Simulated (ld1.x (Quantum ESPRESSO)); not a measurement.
# Pseudopotential generation for germanium: PAW, PBE

Aim: build the potential from the settings below, then test how well it stands in for the atom: other configurations, scattering, ghost states and the plane-wave cutoff that it needs.

The numbers are computed with ld1.x (Quantum ESPRESSO) 7.5 (PBE, scalar-relativistic, spin-unpolarised reference atom).

### 1 Settings

The settings as typed:

| Item | Value |
| --- | --- |
| element | germanium (Ge, Z = 32) |
| type | PAW |
| frozen core | [Ne] |
| valence charge | 22 |
| reference configuration | 3s2 3p6 3d10 4s2 4p2 |
| partial waves | 3s (bound): rcut 1.05, rcutus 1.35 bohr; 4s (bound): rcut 1.05, rcutus 1.35 bohr; 3p (bound): rcut 1.10, rcutus 1.35 bohr; 4p (bound): rcut 1.10, rcutus 1.35 bohr; 3d (bound): rcut 0.60, rcutus 0.65 bohr; 3d channel at -1.45 Ry: rcut 0.60, rcutus 0.65 bohr |
| local potential | all-electron potential smoothed inside 1.00 bohr (lloc = -1) |
| core correction | Bessel-smoothed model core, default radius (core density twice the valence density) |
| augmentation charge | PSQ, inside the norm-conserving radii |

The outer shells as boxes (Hund's rule for the drawing; the calculation is spin-unpolarised):

```
[Ne] core
3s [↑↓]
3p [↑↓][↑↓][↑↓]
3d [↑↓][↑↓][↑↓][↑↓][↑↓]
4s [↑↓]
4p [↑ ][↑ ][  ]
```

An earlier all-electron run gives the scale for the radii.

All-electron outer shells of the reference configuration (PBE, scalar-relativistic, ld1.x):

```
shell  level (eV)  outermost node (bohr)  outermost maximum (bohr)
   2s    -1371.79                   0.06                      0.18
   2p    -1198.71                      –                      0.14
   3s     -168.49                   0.26                      0.54
   3p     -115.62                   0.23                      0.54
   3d      -29.31                      –                      0.50
   4s      -11.73                   0.77                      1.75
   4p       -3.90                   0.82                      2.22
```

### 2 Generation

File Ge.in:

```
 &input
   title='Ge', zed=32., rel=1, dft='PBE', iswitch=3,
   config='[Ar] 3d10 4s2 4p2',
   nld=3, rlderiv=1.50, eminld=-14.0, emaxld=5.0, deld=0.04
 /
 &inputp
   pseudotype=3, lpaw=.true., tm=.true., lloc=-1, rcloc=1.00,
   nlcc=.true., new_core_ps=.true.,
   which_augfun='PSQ', rmatch_augfun_nc=.true.,
   file_pseudopw='Ge.UPF', file_wfcaegen='ae.wfc', file_wfcncgen='nc.wfc', file_beta='beta', file_chi='chi', file_wfcusgen='us.wfc'
 /
6
3S  1  0   2.00   0.00  1.05  1.35  0.0
4S  2  0   2.00   0.00  1.05  1.35  0.0
3P  2  1   6.00   0.00  1.10  1.35  0.0
4P  3  1   2.00   0.00  1.10  1.35  0.0
3D  3  2  10.00   0.00  0.60  0.65  0.0
3D  3  2   0.00  -1.45  0.60  0.65  0.0
 &test
   configts(1)='3s2 3p6 3d10 4s2 4p2'
 /
```

On the command line:

```
$ ld1.x < Ge.in > Ge.out
```

The output, Ge.out (without the banner and most projector matrices):

```text
     Program LD1 v.7.5
     --------------------------- All-electron run ----------------------------

     Ge
     scalar relativistic calculation

     atomic number is 32.00
     dft =PBE   lsd =0 sic =0 latt =0  beta=0.20 tr2=1.0E-14
     Exchange-correlation= PBE
                           (   1   4   3   4   0   0   0)
     mesh =1207 r(mesh) = 100.41023 a.u. xmin = -7.00 dx = 0.01250
     1 Ry =  13.60569312 eV, c = 137.03599908

     n l     nl                  e(Ry)          e(Ha)          e(eV)
     1 0     1S 1( 2.00)      -805.6314      -402.8157    -10961.1741
     2 0     2S 1( 2.00)      -100.8250       -50.4125     -1371.7939
     2 1     2P 1( 6.00)       -88.1036       -44.0518     -1198.7111
     3 0     3S 1( 2.00)       -12.3839        -6.1919      -168.4909
     3 1     3P 1( 6.00)        -8.4979        -4.2490      -115.6205
     3 2     3D 1(10.00)        -2.1543        -1.0772       -29.3109
     4 0     4S 1( 2.00)        -0.8622        -0.4311       -11.7311
     4 1     4P 1( 2.00)        -0.2863        -0.1431        -3.8953

     final scf error:  3.0E-15 reached in  36 iterations

     Etot =   -4197.669992 Ry,   -2098.834996 Ha,  -57112.209742 eV

     Ekin =    4273.695468 Ry,    2136.847734 Ha,   58146.589038 eV
     Encl =  -10116.689522 Ry,   -5058.344761 Ha, -137644.573051 eV
     Eh   =    1804.321722 Ry,     902.160861 Ha,   24549.047641 eV
     Exc  =    -158.997660 Ry,     -79.498830 Ha,   -2163.273369 eV

     normalization and overlap integrals

     s(1S/1S) =  1.000000  <r> =   0.0470  <r2> =    0.0030  r(max) =   0.0309
     s(2S/2S) =  1.000000  <r> =   0.2100  <r2> =    0.0520  r(max) =   0.1754
     s(2P/2P) =  1.000000  <r> =   0.1837  <r2> =    0.0414  r(max) =   0.1418
     s(3S/3S) =  1.000000  <r> =   0.6242  <r2> =    0.4495  r(max) =   0.5402
     s(3P/3P) =  1.000000  <r> =   0.6470  <r2> =    0.4929  r(max) =   0.5402
     s(3D/3D) =  1.000000  <r> =   0.7365  <r2> =    0.6969  r(max) =   0.5012
     s(4S/4S) =  1.000000  <r> =   2.1162  <r2> =    5.1841  r(max) =   1.7494
     s(4P/4P) =  1.000000  <r> =   2.8993  <r2> =   10.0650  r(max) =   2.2184

     ------------------------ End of All-electron run ------------------------

     --------------------- Generating PAW atomic setup --------------------

      Generating local potential from pseudized AE potential:
      Matching radius rcloc =   1.0000

      Local pseudo, rcloc= 1.009 Estimated cut-off energy=    24.20 Ry

      Computing core charge for nlcc:

       r > 0.28 : true rho core
      Core charge pseudized with two Bessel functions
      Integrated core pseudo-charge :   7.86
      Wfc-us  3S rcutus= 1.362  Estimated cut-off energy=    31.13 Ry
      Wfc-us  4S rcutus= 1.362  Estimated cut-off energy=    64.22 Ry
      Wfc-us  3P rcutus= 1.362  Estimated cut-off energy=    47.29 Ry
      Wfc-us  4P rcutus= 1.362  Estimated cut-off energy=    36.44 Ry
      Wfc-us  3D rcutus= 0.644  Estimated cut-off energy=   272.33 Ry
      Wfc-us  3D rcutus= 0.644  Estimated cut-off energy=   274.39 Ry

     Required augmentation: PSQ   radius:    1.350000

     Q pseudized with Bessel functions
     Expected ecutrho=    1180.9850 due to l1=  2   l2=  2

     Estimated PAW energy = -691.861471 Ryd

     The PAW screened D coefficients
    -3.36301     6.99553     0.00000     0.00000     0.00000     0.00000
     6.99553     6.64127     0.00000     0.00000     0.00000     0.00000
     0.00000     0.00000    -6.60540    -0.80599     0.00000     0.00000
     0.00000     0.00000    -0.80599     0.12559     0.00000     0.00000
     0.00000     0.00000     0.00000     0.00000    -9.30540    -6.64144
     0.00000     0.00000     0.00000     0.00000    -6.64144    -4.74019

     The PAW descreened D coefficients (US)
     6.19735     0.07350     0.00000     0.00000     0.00000     0.00000
     0.07350    -6.22269     0.00000     0.00000     0.00000     0.00000
     0.00000     0.00000     8.45432     2.64434     0.00000     0.00000
     0.00000     0.00000     2.64434     0.77302     0.00000     0.00000
     0.00000     0.00000     0.00000     0.00000    -5.98007    -4.22720
     0.00000     0.00000     0.00000     0.00000    -4.22720    -2.98734

     ------------------- End of pseudopotential generation -------------------

     [... the all-electron block is printed once more ...]


     Computing logarithmic derivative in   1.49636
     Computing logarithmic derivative in   1.49636
     Computing the partial wave expansion
     R is outside the sphere for l=    0 j= 0.00
     R is outside the sphere for l=    0 j= 0.00
     R is outside the sphere for l=    1 j= 0.00
     R is outside the sphere for l=    1 j= 0.00
     R is outside the sphere for l=    2 j= 0.00
     R is outside the sphere for l=    2 j= 0.00

     ---------------------- Testing the pseudopotential ----------------------

     Ge
     scalar relativistic calculation

     atomic number is 32.00   valence charge is 22.00
     dft = SLA  PW   PBX  PBC   lsd =0 sic =0 latt =0  beta=0.20 tr2=1.0E-14
     mesh =1207 r(mesh) = 100.41023 xmin = -7.00 dx = 0.01250

     n l     nl             e AE (Ry)        e PS (Ry)    De AE-PS (Ry)
     1 0     3S   1( 2.00)      -12.38385      -12.38372       -0.00013
     2 1     3P   1( 6.00)       -8.49795       -8.49782       -0.00013
     3 2     3D   1(10.00)       -2.15431       -2.15422       -0.00009
     2 0     4S   1( 2.00)       -0.86222       -0.86221       -0.00001
     3 1     4P   1( 2.00)       -0.28630       -0.28628       -0.00001

     eps = 2.5E-15  iter =  6

     Etot =   -4197.669992 Ry,   -2098.834996 Ha,  -57112.209742 eV
     Etotps =  -691.861685 Ry,    -345.930842 Ha,   -9413.257769 eV

     Ekin =     647.267074 Ry,     323.633537 Ha,    8806.517183 eV
     Encl =   -1684.284864 Ry,    -842.142432 Ha,  -22915.862987 eV
     Ehrt =     504.154104 Ry,     252.077052 Ha,    6859.366025 eV
     Ecxc =    -158.998000 Ry,     -79.499000 Ha,   -2163.277991 eV
     (Ecc =     -54.461016 Ry,     -27.230508 Ha,    -740.979866 eV)

     ---------------------- End of pseudopotential test ----------------------
```

Run time: 2.1 s. Hardware: 1 thread of Neoverse-V1, shared host. (Generation and the later configuration tests together.)

All-electron and pseudo partial waves u(r) = r·R(r), from the program's wave files:

| r (bohr) | 4s AE | 4s PS | 3s AE | 3s PS |
| --- | --- | --- | --- | --- |
| 0.068 | -0.0347 | 0.3089 | -0.1178 | 0.1862 |
| 0.135 | -0.2116 | 0.5892 | -0.7545 | 0.3626 |
| 0.202 | -0.1288 | 0.8240 | -0.4999 | 0.5252 |
| 0.270 | 0.0583 | 0.9987 | 0.1295 | 0.6703 |
| 0.338 | 0.2244 | 1.0986 | 0.7264 | 0.7904 |
| 0.405 | 0.3210 | 1.1204 | 1.1350 | 0.8808 |
| 0.473 | 0.3470 | 1.0683 | 1.3543 | 0.9422 |
| 0.540 | 0.3154 | 0.9540 | 1.4174 | 0.9725 |
| 0.608 | 0.2432 | 0.7886 | 1.3760 | 0.9738 |
| 0.675 | 0.1483 | 0.5945 | 1.2737 | 0.9487 |
| 0.742 | 0.0421 | 0.3870 | 1.1411 | 0.9012 |
| 0.810 | -0.0686 | 0.1791 | 0.9963 | 0.8347 |
| 0.878 | -0.1760 | -0.0130 | 0.8544 | 0.7552 |
| 0.945 | -0.2749 | -0.1779 | 0.7246 | 0.6695 |
| 1.013 | -0.3661 | -0.3165 | 0.6065 | 0.5801 |
| 1.080 | -0.4458 | -0.4250 | 0.5048 | 0.4942 |
| 1.148 | -0.5161 | -0.5101 | 0.4161 | 0.4131 |
| 1.215 | -0.5752 | -0.5744 | 0.3421 | 0.3416 |
| 1.283 | -0.6252 | -0.6252 | 0.2791 | 0.2791 |
| 1.350 | -0.6653 | -0.6653 | 0.2276 | 0.2276 |
| 1.418 | -0.6975 | -0.6975 | 0.1844 | 0.1844 |
| 1.485 | -0.7217 | -0.7217 | 0.1494 | 0.1494 |
| 1.553 | -0.7394 | -0.7394 | 0.1205 | 0.1205 |
| 1.620 | -0.7508 | -0.7508 | 0.0972 | 0.0972 |
| 1.688 | -0.7569 | -0.7569 | 0.0780 | 0.0780 |
| 1.755 | -0.7582 | -0.7582 | 0.0628 | 0.0628 |

### 3 Configuration tests

File Ge.test.in:

```
 &input
   title='Ge', zed=32., rel=1, dft='PBE', iswitch=2,
   config='[Ar] 3d10 4s2 4p2'
 /
 &test
   file_pseudo='Ge.UPF', nconf=8,
   configts(1)='3s2 3p6 3d10 4s2 4p2',
   configts(2)='3s2 3p6 3d10 4s2 4p1',
   configts(3)='3s2 3p6 3d10 4s2 4p0',
   configts(4)='3s2 3p6 3d10 4s1 4p0',
   configts(5)='3s2 3p6 3d10 4s1 4p3',
   configts(6)='3s2 3p6 3d10 4s0 4p4',
   configts(7)='3s2 3p6 3d10 4s0 4p0',
   configts(8)='3s2 3p6 3d9 4s2 4p2'
 /
```

On the command line:

```
$ ld1.x < Ge.test.in > Ge.test.out
```

Ge.test.out, the pseudopotential blocks:

```text
     ---------------------- Testing the pseudopotential ----------------------

     Ge
     scalar relativistic calculation

     atomic number is 32.00   valence charge is 22.00
     dft =SLA  PW   PBX  PBC   lsd =0 sic =0 latt =0  beta=0.20 tr2=1.0E-14
     mesh =1207 r(mesh) = 100.41023 xmin = -7.00 dx = 0.01250

     n l     nl             e AE (Ry)        e PS (Ry)    De AE-PS (Ry)
     1 0     3S   1( 2.00)      -12.38385      -12.38372       -0.00013
     2 1     3P   1( 6.00)       -8.49795       -8.49782       -0.00013
     3 2     3D   1(10.00)       -2.15431       -2.15422       -0.00009
     2 0     4S   1( 2.00)       -0.86222       -0.86221       -0.00001
     3 1     4P   1( 2.00)       -0.28630       -0.28628       -0.00001

     eps = 2.5E-15  iter =  6

     Etot =   -4197.669992 Ry,   -2098.834996 Ha,  -57112.209742 eV
     Etotps =  -691.861685 Ry,    -345.930842 Ha,   -9413.257770 eV

     Ekin =     647.267074 Ry,     323.633537 Ha,    8806.517183 eV
     Encl =   -1684.284864 Ry,    -842.142432 Ha,  -22915.862987 eV
     Ehrt =     504.154104 Ry,     252.077052 Ha,    6859.366025 eV
     Ecxc =    -158.998000 Ry,     -79.499000 Ha,   -2163.277991 eV
     (Ecc =     -54.461016 Ry,     -27.230508 Ha,    -740.979866 eV)

     ---------------------- End of pseudopotential test ----------------------

     ---------------------- Testing the pseudopotential ----------------------

     Ge
     [...]
     n l     nl             e AE (Ry)        e PS (Ry)    De AE-PS (Ry)
     1 0     3S   1( 2.00)      -13.04723      -13.04706       -0.00017
     2 1     3P   1( 6.00)       -9.16139       -9.16122       -0.00016
     3 2     3D   1(10.00)       -2.81637       -2.81624       -0.00013
     2 0     4S   1( 2.00)       -1.45956       -1.45952       -0.00004
     3 1     4P   1( 1.00)       -0.82628       -0.82626       -0.00003

     eps = 7.4E-15  iter = 12

     Etot =   -4197.122869 Ry,   -2098.561434 Ha,  -57104.765750 eV
     Etotps =  -691.314506 Ry,    -345.657253 Ha,   -9405.813014 eV
     dEtot_ae =       0.547123 Ry
     dEtot_ps =       0.547179 Ry,   Delta E=      -0.000056 Ry

     [...]
     ---------------------- End of pseudopotential test ----------------------

     ---------------------- Testing the pseudopotential ----------------------

     Ge
     [...]
     n l     nl             e AE (Ry)        e PS (Ry)    De AE-PS (Ry)
     1 0     3S   1( 2.00)      -13.85029      -13.85046        0.00018
     2 1     3P   1( 6.00)       -9.96437       -9.96455        0.00018
     3 2     3D   1(10.00)       -3.61570       -3.61587        0.00017
     2 0     4S   1( 2.00)       -2.14976       -2.14980        0.00004
     3 1     4P   1( 0.00)       -1.45571       -1.45580        0.00009

     eps = 2.1E-15  iter =  9

     Etot =   -4195.988126 Ry,   -2097.994063 Ha,  -57089.326796 eV
     Etotps =  -690.179597 Ry,    -345.089799 Ha,   -9390.371801 eV
     dEtot_ae =       1.681865 Ry
     dEtot_ps =       1.682088 Ry,   Delta E=      -0.000222 Ry

     [...]
     ---------------------- End of pseudopotential test ----------------------

     ---------------------- Testing the pseudopotential ----------------------

     Ge
     [...]
     n l     nl             e AE (Ry)        e PS (Ry)    De AE-PS (Ry)
     1 0     3S   1( 2.00)      -14.88343      -14.88373        0.00030
     2 1     3P   1( 6.00)      -10.99652      -10.99684        0.00032
     3 2     3D   1(10.00)       -4.63739       -4.63766        0.00026
     2 0     4S   1( 1.00)       -2.97339       -2.97342        0.00003
     3 1     4P   1( 0.00)       -2.20993       -2.21032        0.00038

     eps = 9.9E-15  iter =  9

     Etot =   -4193.431031 Ry,   -2096.715516 Ha,  -57054.535744 eV
     Etotps =  -687.622179 Ry,    -343.811090 Ha,   -9355.576353 eV
     dEtot_ae =       4.238961 Ry
     dEtot_ps =       4.239506 Ry,   Delta E=      -0.000545 Ry

     [...]
     ---------------------- End of pseudopotential test ----------------------

     ---------------------- Testing the pseudopotential ----------------------

     Ge
     [...]
     n l     nl             e AE (Ry)        e PS (Ry)    De AE-PS (Ry)
     1 0     3S   1( 2.00)      -12.51566      -12.51532       -0.00034
     2 1     3P   1( 6.00)       -8.62938       -8.62906       -0.00033
     3 2     3D   1(10.00)       -2.28210       -2.28184       -0.00026
     2 0     4S   1( 1.00)       -0.93246       -0.93241       -0.00005
     3 1     4P   1( 3.00)       -0.33685       -0.33682       -0.00003

     eps = 5.4E-15  iter = 12

     Etot =   -4197.084042 Ry,   -2098.542021 Ha,  -57104.237489 eV
     Etotps =  -691.275694 Ry,    -345.637847 Ha,   -9405.284956 eV
     dEtot_ae =       0.585950 Ry
     dEtot_ps =       0.585991 Ry,   Delta E=      -0.000041 Ry

     [...]
     ---------------------- End of pseudopotential test ----------------------

     ---------------------- Testing the pseudopotential ----------------------

     Ge
     [...]
     n l     nl             e AE (Ry)        e PS (Ry)    De AE-PS (Ry)
     1 0     3S   1( 2.00)      -12.63875      -12.63798       -0.00077
     2 1     3P   1( 6.00)       -8.75205       -8.75130       -0.00075
     3 2     3D   1(10.00)       -2.40106       -2.40042       -0.00064
     2 0     4S   1( 0.00)       -0.99555       -0.99542       -0.00013
     3 1     4P   1( 4.00)       -0.38263       -0.38257       -0.00006

     eps = 2.7E-15  iter = 11

     Etot =   -4196.479660 Ry,   -2098.239830 Ha,  -57096.014458 eV
     Etotps =  -690.671313 Ry,    -345.335657 Ha,   -9397.061940 eV
     dEtot_ae =       1.190331 Ry
     dEtot_ps =       1.190372 Ry,   Delta E=      -0.000040 Ry

     [...]
     ---------------------- End of pseudopotential test ----------------------

     ---------------------- Testing the pseudopotential ----------------------

     Ge
     [...]
     n l     nl             e AE (Ry)        e PS (Ry)    De AE-PS (Ry)
     1 0     3S   1( 2.00)      -15.99688      -15.99686       -0.00002
     2 1     3P   1( 6.00)      -12.10813      -12.10818        0.00006
     3 2     3D   1(10.00)       -5.73553       -5.73544       -0.00009
     2 0     4S   1( 0.00)       -3.84393       -3.84370       -0.00024
     3 1     4P   1( 0.00)       -3.00875       -3.00972        0.00097

     eps = 8.5E-15  iter = 10

     Etot =   -4190.024885 Ry,   -2095.012443 Ha,  -57008.192764 eV
     Etotps =  -684.215739 Ry,    -342.107869 Ha,   -9309.229369 eV
     dEtot_ae =       7.645107 Ry
     dEtot_ps =       7.645946 Ry,   Delta E=      -0.000840 Ry

     [...]
     ---------------------- End of pseudopotential test ----------------------

     ---------------------- Testing the pseudopotential ----------------------

     Ge
     [...]
     n l     nl             e AE (Ry)        e PS (Ry)    De AE-PS (Ry)
     1 0     3S   1( 2.00)      -13.87318      -13.87039       -0.00279
     2 1     3P   1( 6.00)       -9.96991       -9.96642       -0.00349
     3 2     3D   1( 9.00)       -3.58009       -3.57686       -0.00323
     2 0     4S   1( 2.00)       -1.67091       -1.67006       -0.00085
     3 1     4P   1( 2.00)       -0.96867       -0.96872        0.00005

     eps = 4.1E-15  iter = 11

     Etot =   -4194.826643 Ry,   -2097.413321 Ha,  -57073.524006 eV
     Etotps =  -689.019224 Ry,    -344.509612 Ha,   -9374.584117 eV
     dEtot_ae =       2.843349 Ry
     dEtot_ps =       2.842461 Ry,   Delta E=       0.000888 Ry

     [...]
     ---------------------- End of pseudopotential test ----------------------
```

Excitation and ionisation energies from 3s2 3p6 3d10 4s2 4p2, with the error of the potential.

| valence configuration | charge | ΔE all-electron (eV) | error AE − PS (meV) |
| --- | --- | --- | --- |
| 3s2 3p6 3d10 4s2 4p1 | +1 | 7.444 | -0.8 |
| 3s2 3p6 3d10 4s2 4p0 | +2 | 22.883 | -3.0 |
| 3s2 3p6 3d10 4s1 4p0 | +3 | 57.674 | -7.4 |
| 3s2 3p6 3d10 4s1 4p3 | 0 | 7.972 | -0.6 |
| 3s2 3p6 3d10 4s0 4p4 | 0 | 16.195 | -0.5 |
| 3s2 3p6 3d10 4s0 4p0 | +4 | 104.017 | -11 |
| 3s2 3p6 3d9 4s2 4p2 | +1 | 38.686 | +12 |

### 4 Scattering by logarithmic derivatives

Taken from the files of the generation run. The phase is arctan(r·u′/u) with u = r·R, unwrapped, with energies in Ry. A pole is an energy at which the radial function vanishes at the test radius. The pseudo phase is shifted by a multiple of π to meet the all-electron one at the reference energy. Levels narrower than the energy grid can be missing from the poles. Left out: s, where the overlap operator is not positive , so their phases aren't trusted. The last column is the largest difference on the grid between −1 and +1 Ry.

| channel | radius (bohr) | reference (Ry) | poles AE | poles PS | window around the reference with phases within 0.05 rad (Ry) | largest difference near zero (rad) |
| --- | --- | --- | --- | --- | --- | --- |
| p | 1.50 | -0.29 | -8.27 | -8.27 | the whole range | 0.003 |
| d | 1.50 | -2.15 | -1.62 | -1.62 | the whole range | 0.000 |

Phases (rad) along the scan:

| E (Ry) | p AE | p PS | d AE | d PS |
| --- | --- | --- | --- | --- |
| -14.00 | 1.371 | 1.370 | 1.391 | 1.391 |
| -13.04 | 1.360 | 1.359 | 1.385 | 1.385 |
| -12.08 | 1.346 | 1.345 | 1.377 | 1.377 |
| -11.12 | 1.325 | 1.324 | 1.369 | 1.369 |
| -10.16 | 1.288 | 1.286 | 1.359 | 1.359 |
| -9.20 | 1.147 | 1.144 | 1.347 | 1.347 |
| -8.24 | -1.586 | -1.586 | 1.333 | 1.333 |
| -7.28 | -1.751 | -1.752 | 1.315 | 1.315 |
| -6.32 | -1.799 | -1.800 | 1.292 | 1.292 |
| -5.36 | -1.835 | -1.836 | 1.258 | 1.258 |
| -4.40 | -1.871 | -1.872 | 1.202 | 1.201 |
| -3.44 | -1.914 | -1.915 | 1.063 | 1.063 |
| -2.48 | -1.970 | -1.971 | -0.137 | -0.137 |
| -1.52 | -2.050 | -2.051 | -1.605 | -1.605 |
| -0.56 | -2.177 | -2.177 | -1.774 | -1.774 |
| 0.40 | -2.399 | -2.400 | -1.867 | -1.867 |
| 1.36 | -2.827 | -2.837 | -1.958 | -1.959 |
| 2.32 | -3.484 | -3.518 | -2.081 | -2.083 |
| 3.28 | -4.004 | -4.047 | -2.285 | -2.289 |
| 4.24 | -4.279 | -4.322 | -2.683 | -2.693 |

### 5 Cutoff and ghost test in a Bessel basis

A separate test, outside the generator: the pseudo-atom's Hamiltonian at the reference potential is diagonalised in spherical Bessel functions j_l(qr) that vanish at 20 bohr, with q² up to the cutoff.

No cutoffs are read. The overlap operator is not positive in s (lowest eigenvalue -0.063), so the test is not defined there. The ghost test is not conclusive.

### 6 Outcome

| quantity | value |
| --- | --- |
| cutoffs | not determined |
| bound ghosts | not determined |
| largest test error (AE − PS) | +12 meV, for 3s2 3p6 3d9 4s2 4p2 |
| largest phase difference near zero energy, channels read | 0.003 rad |
| lowest eigenvalue of the overlap (Bessel basis) | -0.063 (s) |
| density cutoff estimated by the generator | 1181 Ry |

**Reading.** The overlap operator is not positive definite in s, so a plane-wave run would break down once the basis is large enough. The worst unpolarised test, 3s2 3p6 3d9 4s2 4p2, is off by 12 meV on 38.7 eV; by total energies transferability rates as good. No cutoffs are read. Ghosts could not be judged. Near zero energy the phases of the channels with partial waves that could be evaluated agree within 0.003 rad. All of this concerns the isolated atom, not yet a solid.
